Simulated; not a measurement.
# C3H11In: the cost of one run

Method: PBE0-D4, def2-SVP first, then def2-TZVP; program: unnamed code, Gaussian basis.

143 further runs of the same task are left out: 143 set aside as unsound or not needed. Runs told in other sessions of the task aren't counted.

## (1) The system as given

The guess: 15 atoms, charge 0, spin multiplicity 1.

Atoms are counted from 1 here; the program's logs count them from 0.

Bond lengths: In1–C2 2.395 Å, In1–C3 2.219 Å, In1–C4 2.218 Å, In1–H5 1.872 Å, In1–H6 2.163 Å, C2–H7 1.093 Å, C2–H8 1.098 Å, C2–H9 1.093 Å, C3–H10 1.089 Å, C3–H11 1.089 Å, C3–H12 1.088 Å, C4–H13 1.089 Å, C4–H14 1.088 Å, C4–H15 1.089 Å. Angles: C2–In1–C3 109.9°, C2–In1–C4 110.2°, C2–In1–H5 40.1°, C2–In1–H6 73.1°, C3–In1–C4 136.3°, C3–In1–H5 111.0°, C3–In1–H6 104.1°, C4–In1–H5 110.7°, C4–In1–H6 103.5°, H5–In1–H6 33.0°, In1–C2–H7 119.4°, In1–C2–H8 95.5°, In1–C2–H9 120.0°, H7–C2–H8 105.1°, H7–C2–H9 108.5°, H8–C2–H9 105.1°, In1–C3–H10 110.0°, In1–C3–H11 109.9° and more.

As a file:

| atom | x (Å) | y (Å) | z (Å) |
| --- | --- | --- | --- |
| In1 | -0.3210 | 0.0429 | -0.2383 |
| C2 | 1.5922 | -0.2122 | 1.1798 |
| C3 | 0.2273 | -0.4186 | -2.3380 |
| C4 | -2.1787 | 0.0297 | 0.9743 |
| H5 | 0.9990 | 1.0827 | 0.5866 |
| H6 | 0.4835 | 2.0235 | 0.0938 |
| H7 | 2.5907 | -0.0342 | 0.7723 |
| H8 | 1.5107 | -1.3030 | 1.2723 |
| H9 | 1.5652 | 0.1631 | 2.2060 |
| H10 | 0.3306 | -1.4953 | -2.4674 |
| H11 | -0.5415 | -0.0465 | -3.0130 |
| H12 | 1.1747 | 0.0702 | -2.5542 |
| H13 | -2.9591 | 0.5856 | 0.4575 |
| H14 | -1.9602 | 0.5055 | 1.9276 |
| H15 | -2.5134 | -0.9932 | 1.1408 |

Distances that are to change: In1–H6 2.16 Å, C2–H5 1.54 Å, In1–C2 2.40 Å, H5–H6 1.18 Å.

## (2) Relaxing the guess with the reacting distances held

hold/in.yaml reads:

```yaml
crystal:
  periodic: [false, false, false]
  atoms:
    - {symbol: In, position_ang: [-0.321000, 0.042900, -0.238300]}
    - {symbol: C, position_ang: [1.592200, -0.212200, 1.179800]}
    - {symbol: C, position_ang: [0.227300, -0.418600, -2.338000]}
    - {symbol: C, position_ang: [-2.178700, 0.029700, 0.974300]}
    - {symbol: H, position_ang: [0.999000, 1.082700, 0.586600]}
    - {symbol: H, position_ang: [0.483500, 2.023500, 0.093800]}
    - {symbol: H, position_ang: [2.590700, -0.034200, 0.772300]}
    - {symbol: H, position_ang: [1.510700, -1.303000, 1.272300]}
    - {symbol: H, position_ang: [1.565200, 0.163100, 2.206000]}
    - {symbol: H, position_ang: [0.330600, -1.495300, -2.467400]}
    - {symbol: H, position_ang: [-0.541500, -0.046500, -3.013000]}
    - {symbol: H, position_ang: [1.174700, 0.070200, -2.554200]}
    - {symbol: H, position_ang: [-2.959100, 0.585600, 0.457500]}
    - {symbol: H, position_ang: [-1.960200, 0.505500, 1.927600]}
    - {symbol: H, position_ang: [-2.513400, -0.993200, 1.140800]}
basis:
  gaussian: {orbitals: def2-SVP}
hamiltonian: {xc: pbe0, dispersion: d4}
relax: {f_tol: 0.04, max_steps: 150, escape_saddle: false, constraints: [{distance: [0, 5]}, {distance: [1, 4]}, {distance: [0, 1]}, {distance: [4, 5]}]}
```

On the command line:

```console
> dft run in.yaml --threads 8 --pin off --events-out ev --progress --plain --max-ram 19148MiB
```

**Question.** How long does this run take on 8 threads of Intel Xeon 6975P-C, shared host?

About 4.8 s.
